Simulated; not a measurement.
# Ti: structure types compared, part 2 of 3

2 trial structures of Ti are relaxed, then compared.

DFT PBE, scalar-relativistic, plane waves, PAW.

## 4. A loose first relaxation (candidate A)

File input.yaml:

```yaml
crystal:
  lattice:
    - [0.0, 2.057735906, 2.057735906]
    - [2.057735906, 0.0, 2.057735906]
    - [2.057735906, 2.057735906, 0.0]
  atoms:
    - { symbol: Ti, position: [0.5, 0.5, 0.5] }
basis:
  ecutwfc: 420
kpoints:
  mp_grid: { grid: [8, 8, 8] }
hamiltonian:
  xc: pbe
scf:
  occupations: { method: gaussian, width: 0.1 }
  lower_state_search: "off"
output:
  forces: true
  stress: true
  eigenvalues: true
relax:
  adjacent_minimum: "off"
  f_tol: 0.04
  max_steps: 70
  cell: { stress_tol: 0.4 }
```

Output, shortened:

```text
Warning: RAYON_NUM_THREADS=1 ignored (pool sized by the plan → 1); use --threads N
[...]
Pseudopotentials: kind: paw
Pseudopotential: Ti, paw, valence charge 12, recommended cutoff 420 eV (normal), Ti.paw
Functional definition: PBE
[...]
Crystal: 1 atoms, lattice volume = 17.426 Å³
Basis set: ecut = 420 eV, 331 PW (Γ), exchange–correlation on 40×40×40 points (8 copies of the dense FFT grid, shifted against one another)
[...]
  k-point 0: bands = ["-43.4767", "-19.3541", "-19.3541", "-19.3541", "7.1470", "14.0757", "14.0757", "14.0757", "15.7043", "15.7043"]
[...]
--- Relaxed structure (1 steps of the walk, 1 accepted, 1 SCFs on fresh bases) ---
  F+E_penalty+E_count = -2499.60845391 eV   max|allowed force component| = 0.000e0 eV/Å   (the final SCF, on the basis selected at the relaxed cell)
  cell:  # Å, volume = 17.4260 Å³
    - [0.0, 2.057735906, 2.057735906]
    - [2.057735906, 0.0, 2.057735906]
    - [2.057735906, 2.057735906, 0.0]
  atoms:
    - { symbol: Ti, position: [0.5, 0.5, 0.5] }
```

Wall time 0.57 s (1 thread of an x86-64 CPU, shared host); peak memory 0.31 GiB.

The steps of the relaxation:

```csv
step,E - E(step 1) (eV/cell),largest force component (eV/Å),pressure (GPa),volume (Å³)
1,0.0000,0.0000,-0.20,17.43
2,0.0000,0.0000,-0.20,17.43
```

Step 1 is the start. Step 2 repeats the geometry before it on a plane-wave basis chosen anew for that cell, so its energy need not be comparable with the rows above.

Lengths and angles in the start's conventional setting:

|  | before | after | change |
| --- | --- | --- | --- |
| a (Å) | 4.115 | 4.115 | 0.0 % |
| b (Å) | 4.115 | 4.115 | 0.0 % |
| c (Å) | 4.115 | 4.115 | 0.0 % |
| volume (Å³/atom) | 17.43 | 17.43 | 0.0 % |
| shortest distance (Å) | 2.910 | 2.910 | 0.0 % |
| space group (0.01 Å) | Fm-3m | Fm-3m | same |

Forces and stress were held to the start's 48 operations: a distortion of lower symmetry was not tested.

## 5. Relaxing cell and atoms (candidate A)

input.yaml, as its differences from that of step 4:

```diff
@@ -10,3 +10,3 @@
 kpoints:
-  mp_grid: { grid: [8, 8, 8] }
+  mp_grid: { grid: [24, 24, 24] }
 hamiltonian:
@@ -15,3 +15,2 @@
   occupations: { method: gaussian, width: 0.1 }
-  lower_state_search: "off"
 output:
@@ -22,4 +21,4 @@
   adjacent_minimum: "off"
-  f_tol: 0.04
-  max_steps: 70
-  cell: { stress_tol: 0.4 }
+  f_tol: 0.01
+  max_steps: 80
+  cell: { stress_tol: 0.05 }
```

Output:

```text
Warning: RAYON_NUM_THREADS=1 ignored (pool sized by the plan → 1); use --threads N
Engine: dft, x86_64-unknown-linux-gnu
Pseudopotentials: kind: paw
Pseudopotential: Ti, paw, valence charge 12, recommended cutoff 420 eV (normal), Ti.paw
Functional definition: PBE
  parameter kappa = 0.804
  parameter beta = 0.06672455060314922
  exchange = pbe_x(kappa = kappa, mu = beta*pi^2/3)
  correlation = pbe_c(beta = beta)
Crystal: 1 atoms, lattice volume = 17.426 Å³
Basis set: ecut = 420 eV, 331 PW (Γ), exchange–correlation on 40×40×40 points (8 copies of the dense FFT grid, shifted against one another)
Bands: 10, of which v1, the nominal top of the filled ones, is band 6 counted from 1 (5 counted from 0)
Symmetry: 48 space group operations
Space group: Fm-3m (ITA 225), of the structure as read, at distance tolerance 2.6e-5 Å
k-points: 413 of 13824
Non-local potential: Ti, projectors of the file, l = 0: 3, l = 1: 2, l = 2: 3, l = 3: 1
PAW form: soft (Blöchl's): semilocal exchange-correlation on the pseudo side does not see the compensation charge
PAW one-centre angular grid: Ti, 590 points (default); XC on 64 Gauss nodes
Initial density: superposition of atomic densities (neutral atoms: chi_scale 0, normalization atom), corrected by the library's trained network
Initial wavefunctions: pseudopotential atomic-orbital guess
Functional: x = pbe(κ = 0.804, μ = 0.2195149727645171), c = pbe(β = 0.06672455060314922)
SCF iter   1: F=—  HF=-2499.612870 eV  |F-HF|=—  |Δ(HF+E_count)|=         —  Δρ=2.29e-3  dr2=3.42e-4  ethr=1.77e-3  ⟨swp⟩=4.3  Hψ=21641  notcnv=0
preconditioner: auto → none  [metal: Δε(μ)=0.005 eV  Ē_g=4.111 eV  σ=0.100 eV  W_gap=0.03  n_scr=0 (ndim 8)  ℏωp=17.8 eV  f_vac=0.000  D(μ)=1.78/eV (n_scr^D=14)]
SCF iter   2: F=—  HF=-2499.612850 eV  |F-HF|=—  |Δ(HF+E_count)|=   2.04e-5  Δρ=1.11e-3  dr2=4.96e-5  ethr=2.85e-6  ⟨swp⟩=2.0  Hψ=8474  notcnv=0
SCF iter   3: F=—  HF=-2499.612947 eV  |F-HF|=—  |Δ(HF+E_count)|=   9.76e-5  Δρ=3.80e-4  dr2=1.18e-5  ethr=4.13e-7  ⟨swp⟩=2.9  Hψ=6457  notcnv=0
SCF iter   4: F=—  HF=-2499.612955 eV  |F-HF|=—  |Δ(HF+E_count)|=   7.55e-6  Δρ=4.24e-5  dr2=2.65e-7  ethr=9.84e-8  ⟨swp⟩=3.0  Hψ=6619  notcnv=0
iter 5 did not close the SCF: its close was put off for the readings that it lacked (scf_convergence_deferred on its scf_iter line)
SCF iter   5: F=-2499.612955 eV  HF=-2499.612955 eV  |F-HF|=1.83e-8  |Δ(HF+E_count)|=   2.78e-8  Δρ=1.14e-5  dr2=2.32e-8  ethr=2.21e-9  ⟨swp⟩=2.9  Hψ=6744  notcnv=0
SCF iter   6: F=-2499.612955 eV  HF=-2499.612955 eV  |F-HF|=3.37e-9  |Δ(HF+E_count)|=   5.09e-9  Δρ=4.84e-6  dr2=4.37e-9  ethr=1.93e-10  ⟨swp⟩=2.1  Hψ=12655  notcnv=0
SCF 1 converged in 6 iterations: F = -2499.612955 eV  dr2 = 4.37e-9
relax step   1: F+E_penalty+E_count = -2499.61295490 eV  Δ(F+E_penalty+E_count) = +0.000e0 eV  max|allowed force component| = 0.000e0 eV/Å  Δτ_max = 0.0000 Å  P = -0.259 GPa  Ω = 17.426 Å³  (6 SCF iters, dr2 threshold 1.00e-7 eV, accepted)
Crystal: 1 atoms, lattice volume = 17.345 Å³
Initial density: handed on by an earlier stage of this run
Initial wavefunctions: those handed on with the density
iter 1 solved again at ethr=2.22e-8 eV; its pass at ethr=3.10e-3 eV (dr2=2.66e-6 eV) is discarded
SCF iter   1: F=—  HF=-2499.612964 eV  |F-HF|=—  |Δ(HF+E_count)|=         —  Δρ=1.36e-4  dr2=3.45e-6  ethr=2.22e-8  ⟨swp⟩=2.0  Hψ=27856  notcnv=0
preconditioner: auto → none  [metal: Δε(μ)=0.008 eV  Ē_g=4.125 eV  σ=0.100 eV  W_gap=0.04  n_scr=0 (ndim 8)  ℏωp=17.8 eV  f_vac=0.000  D(μ)=1.78/eV (n_scr^D=14)]
SCF iter   2: F=—  HF=-2499.612966 eV  |F-HF|=—  |Δ(HF+E_count)|=   2.81e-6  Δρ=7.81e-5  dr2=5.65e-7  ethr=2.22e-8  ⟨swp⟩=2.3  Hψ=6195  notcnv=0
SCF iter   3: F=—  HF=-2499.612967 eV  |F-HF|=—  |Δ(HF+E_count)|=   6.65e-8  Δρ=2.67e-5  dr2=4.45e-8  ethr=8.33e-10  ⟨swp⟩=5.0  Hψ=18572  notcnv=0
SCF iter   4: F=-2499.612967 eV  HF=-2499.612967 eV  |F-HF|=1.68e-10  |Δ(HF+E_count)|=   1.31e-7  Δρ=2.57e-6  dr2=9.37e-10  ethr=3.71e-10  ⟨swp⟩=4.8  Hψ=17935  notcnv=0
SCF 2 converged in 4 iterations: F = -2499.612967 eV  dr2 = 9.37e-10
relax step   2: F+E_penalty+E_count = -2499.61296668 eV  Δ(F+E_penalty+E_count) = -1.178e-5 eV  max|allowed force component| = 0.000e0 eV/Å  Δτ_max = 0.0000 Å  P = +0.243 GPa  Ω = 17.345 Å³  energy of the carried Pulay correction = +7.286e-6 eV  (4 SCF iters, dr2 threshold 1.00e-7 eV, accepted)
Crystal: 1 atoms, lattice volume = 17.384 Å³
iter 1 solved again at ethr=4.88e-9 eV; its pass at ethr=3.10e-3 eV (dr2=5.85e-7 eV) is discarded
SCF iter   1: F=—  HF=-2499.612990 eV  |F-HF|=—  |Δ(HF+E_count)|=         —  Δρ=6.51e-5  dr2=7.93e-7  ethr=4.88e-9  ⟨swp⟩=2.0  Hψ=26922  notcnv=0
preconditioner: auto → none  [metal: Δε(μ)=0.009 eV  Ē_g=4.115 eV  σ=0.100 eV  W_gap=0.05  n_scr=0 (ndim 8)  ℏωp=17.8 eV  f_vac=0.000  D(μ)=1.78/eV (n_scr^D=14)]
SCF iter   2: F=—  HF=-2499.612993 eV  |F-HF|=—  |Δ(HF+E_count)|=   3.01e-6  Δρ=3.69e-5  dr2=1.26e-7  ethr=4.88e-9  ⟨swp⟩=2.4  Hψ=6345  notcnv=0
SCF iter   3: F=-2499.612993 eV  HF=-2499.612993 eV  |F-HF|=2.59e-8  |Δ(HF+E_count)|=   1.19e-8  Δρ=1.26e-5  dr2=9.95e-9  ethr=8.33e-10  ⟨swp⟩=4.9  Hψ=17941  notcnv=0
SCF 3 converged in 3 iterations: F = -2499.612993 eV  dr2 = 9.95e-9
relax step   3: F+E_penalty+E_count = -2499.61299289 eV  Δ(F+E_penalty+E_count) = -2.621e-5 eV  max|allowed force component| = 0.000e0 eV/Å  Δτ_max = 0.0000 Å  P = -0.001 GPa  Ω = 17.384 Å³  energy of the carried Pulay correction = +3.762e-6 eV  (3 SCF iters, dr2 threshold 1.00e-7 eV, accepted)
Initial wavefunctions: pseudopotential atomic-orbital guess (no wavefunctions were taken with the density)
iter 1 solved again at ethr=3.35e-8 eV; its pass at ethr=3.10e-3 eV (dr2=4.02e-6 eV) is discarded
SCF iter   1: F=—  HF=-2499.612987 eV  |F-HF|=—  |Δ(HF+E_count)|=         —  Δρ=1.22e-5  dr2=9.48e-9  ethr=3.35e-8  ⟨swp⟩=2.0  Hψ=30976  notcnv=0
SCF iter   2: F=—  HF=-2499.612989 eV  |F-HF|=—  |Δ(HF+E_count)|=   2.83e-6  Δρ=6.88e-6  dr2=3.09e-9  ethr=7.90e-11  ⟨swp⟩=2.0  Hψ=5596  notcnv=0
SCF iter   3: F=—  HF=-2499.612989 eV  |F-HF|=—  |Δ(HF+E_count)|=   9.51e-9  Δρ=4.55e-6  dr2=3.30e-9  ethr=2.57e-11  ⟨swp⟩=2.0  Hψ=6595  notcnv=0
SCF iter   4: F=-2499.612989 eV  HF=-2499.612989 eV  |F-HF|=6.37e-12  |Δ(HF+E_count)|=   1.20e-9  Δρ=2.64e-7  dr2=5.38e-12  ethr=1.00e-12  ⟨swp⟩=3.8  Hψ=18009  notcnv=0
SCF 4 converged in 4 iterations: F = -2499.612989 eV  dr2 = 5.38e-12
relax step   4: F+E_penalty+E_count = -2499.61298943 eV  Δ(F+E_penalty+E_count) = +3.469e-6 eV  max|allowed force component| = 0.000e0 eV/Å  Δτ_max = 0.0000 Å  P = -0.000 GPa  Ω = 17.384 Å³  stress off target by 3.96e-4 GPa  SCF on the basis re-selected at this cell (its energy is not comparable with the rows above)  (4 SCF iters)
basis re-selected at this cell: Δ(F+E_penalty+E_count) = +3.469e-6 eV, ΔP = +0.001 GPa vs the last step (what re-selecting the basis moved, of the pressure what is left beyond the Pulay correction that the steps carried, after the strain that the cell walked since its last selection, with what the two solves' SCF thresholds leave and, on support functions, any second-order correction that the steps lacked; it is no measure of the basis error at this ecutwfc). This SCF's stress stands 3.96e-4 GPa from its target on what of the cell is left free (relax.cell.stress_tol is 5.00e-2 GPa) and its largest allowed force component is 0.00e0 eV/Å (relax.f_tol is 1.00e-2 eV/Å): within both
SCF converged after 4 iterations
Free energy (F): -2499.612989 eV
Harris-Foulkes:  -2499.612989 eV  (|F-HF|=6.37e-12)
Internal energy: -2499.604083 eV  (E = F + TS)
E sigma→0 (E₀):  -2499.608536 eV
Entropy (-TS):   -0.008907 eV (-8.907 meV/atom)
Fermi energy:    13.247793 eV
--- Per-component energies (eV) ---
  E_band       = -157.339664
  E_kinetic    = 272.473290
  E_local      = -813.288623  (includes V_loc(G=0)·N_el)
  E_nonlocal   = 8.132717
  E_hartree    = 334.086911
  E_xc         = -97.438238
  E_vxc        = -121.899435  (∫ρ·V_xc dr)
  E_paw        = -1047.614654  (= ΣΔE_a)
  E_vpaw       = -170.931584  (= ΣTr[D̂ρ^β])
  E_aug_tail   = 0.000104  (compensation charges beyond the density's cutoff)
  E_ewald      = -1155.955590
  E_smearing   = -0.008907  (= −TS)
  E_closure    = 0.000000  (closes the sum)
  Σ components = -2499.612989   (vs F -2499.612989, Δ=0.00e0)
--- Forces (eV/Å), atoms counted from 1 ---
  atom   1  Ti     0.00000000     0.00000000     0.00000000
  max |Σ_I F_I| component: 1.01e-28 eV/Å
--- Stress (GPa, compression-positive) ---
       -0.000396       0.000000       0.000000
        0.000000      -0.000396       0.000000
        0.000000       0.000000      -0.000396
  P = ⅓ Tr σ = -0.0004 GPa (-0.004 kbar)
--- Band table (eV; the first three rows and the last of 413) ---
  k-point 0: bands = ["-43.4189", "-19.2942", "-19.2942", "-19.2942", "7.1801", "14.1264", "14.1264", "14.1264", "15.7613", "15.7613"]
  k-point 1: bands = ["-43.4168", "-19.3060", "-19.2957", "-19.2957", "7.2364", "14.0910", "14.1472", "14.1472", "15.7475", "15.7475"]
  k-point 2: bands = ["-43.4107", "-19.3406", "-19.3000", "-19.3000", "7.4032", "13.9902", "14.2052", "14.2052", "15.7118", "15.7118"]
  k-point 412: bands = ["-43.2559", "-19.7260", "-19.7260", "-19.5390", "11.7298", "12.8662", "12.8662", "15.3855", "17.1061", "21.6119"]
--- Relaxed structure (3 steps of the walk, 3 accepted, 1 SCFs on fresh bases) ---
  F+E_penalty+E_count = -2499.61298943 eV   max|allowed force component| = 0.000e0 eV/Å   (the final SCF, on the basis selected at the relaxed cell)
  cell:  # Å, volume = 17.3839 Å³
    - [-3.5826834606297115e-35, 2.056077244646743, 2.056077244646743]
    - [2.056077244646743, 6.369215041119489e-35, 2.056077244646743]
    - [2.056077244646743, 2.056077244646743, 4.0603745887136727e-35]
  atoms:
    - { symbol: Ti, position: [0.49999999999999994, 0.49999999999999994, 0.49999999999999994] }
```

It took 8.3 s on 1 thread of an x86-64 CPU, shared host; peak memory 0.44 GiB.

The steps of the relaxation:

```csv
step,energy from step 1 (eV/cell),largest force component (eV/Å),pressure (GPa),volume (Å³)
1,0.0000,0.0000,-0.26,17.43
2,0.0000,0.0000,0.24,17.34
3,0.0000,0.0000,0.00,17.38
4,0.0000,0.0000,0.00,17.38
```

Step 1 is the start. Step 4 repeats the geometry before it on a plane-wave basis chosen anew for that cell, so its energy need not be comparable with the rows above.

Lengths and angles in the start's conventional setting:

|  | before | after | change |
| --- | --- | --- | --- |
| a (Å) | 4.115 | 4.112 | -0.1 % |
| b (Å) | 4.115 | 4.112 | -0.1 % |
| c (Å) | 4.115 | 4.112 | -0.1 % |
| volume (Å³/atom) | 17.43 | 17.38 | -0.2 % |
| shortest distance (Å) | 2.910 | 2.908 | -0.1 % |
| space group (0.01 Å) | Fm-3m | Fm-3m | same |

Forces and stress were held to the start's 48 operations: a distortion of lower symmetry was not tested.

## 6. Candidate B: Ga type (Cmcm, No. 63)

Symmetry: Cmcm, No. 63, orthorhombic system. The conventional cell has a = 2.841 Å, b = 7.965 Å, c = 3.105 Å, α = 90.00°, β = 90.00°, γ = 90.00°. Ti (site symmetry m2m) has 8 Ti at 2.63 to 2.84 Å as nearest neighbours.

```cif
data_structure
_symmetry_space_group_name_H-M 'P 1'
_symmetry_Int_Tables_number 1
_cell_length_a 4.2280
_cell_length_b 4.2280
_cell_length_c 3.1055
_cell_angle_alpha 90.000
_cell_angle_beta 90.000
_cell_angle_gamma 140.737
_cell_volume 35.13
loop_
_atom_site_label
_atom_site_type_symbol
_atom_site_fract_x
_atom_site_fract_y
_atom_site_fract_z
_atom_site_occupancy
Ti1 Ti 0.86700 0.13300 0.25000 1
Ti2 Ti 0.13300 0.86700 0.75000 1
```

## 7. Quick check of gap, pressure and forces (candidate B)

File input.yaml:

```yaml
crystal:
  lattice:
    - [1.4204836275, -3.9822523764, 0.0]
    - [1.4204836275, 3.9822523764, 0.0]
    - [0.0, 0.0, 3.1054711029]
  atoms:
    - { symbol: Ti, position: [0.867, 0.133, 0.25] }
    - { symbol: Ti, position: [0.133, 0.867, 0.75] }
basis:
  ecutwfc: 420
kpoints:
  mp_grid: { grid: [6, 6, 6] }
hamiltonian:
  xc: pbe
scf:
  occupations: { method: gaussian, width: 0.1 }
  lower_state_search: "off"
output:
  forces: true
  stress: true
  eigenvalues: true
```

Output, shortened:

```text
Warning: RAYON_NUM_THREADS=1 ignored (pool sized by the plan → 1); use --threads N
[...]
Pseudopotentials: kind: paw
Pseudopotential: Ti, paw, valence charge 12, recommended cutoff 420 eV (normal), Ti.paw
Functional definition: PBE
[...]
Crystal: 2 atoms, lattice volume = 35.134 Å³
Basis set: ecut = 420 eV, 679 PW (Γ), exchange–correlation on 60×60×48 points (8 copies of the dense FFT grid, shifted against one another)
[...]
  atom   2  Ti     0.00000000    -0.59449202     0.00000000
[...]
--- Stress (GPa, compression-positive) ---
       -1.117033       0.000000       0.000000
        0.000000       8.789770       0.000000
        0.000000       0.000000      -1.324453
  P = ⅓ Tr σ = 2.1161 GPa (21.161 kbar)
--- Band table (eV; the first three rows and the last of 52) ---
  k-point 0: bands = ["-43.5705", "-43.3214", "-20.1821", "-19.8266", "-19.5640", "-19.4886", "-19.3778", "-19.2950", "7.1360", "10.4770", "12.0471", "12.8767", "13.0456", "15.1896", "15.4191", "15.7972"]
[...]
```

Wall time 0.79 s (1 thread of an x86-64 CPU, shared host); peak memory 0.38 GiB.

Read-out: pressure 2.1 GPa, largest force 0.59 eV/Å, gap on this mesh none (metal). With stress or forces this large, a rough relaxation on a coarse mesh goes ahead of the careful one.

(Part 2 of 3 ends here.)
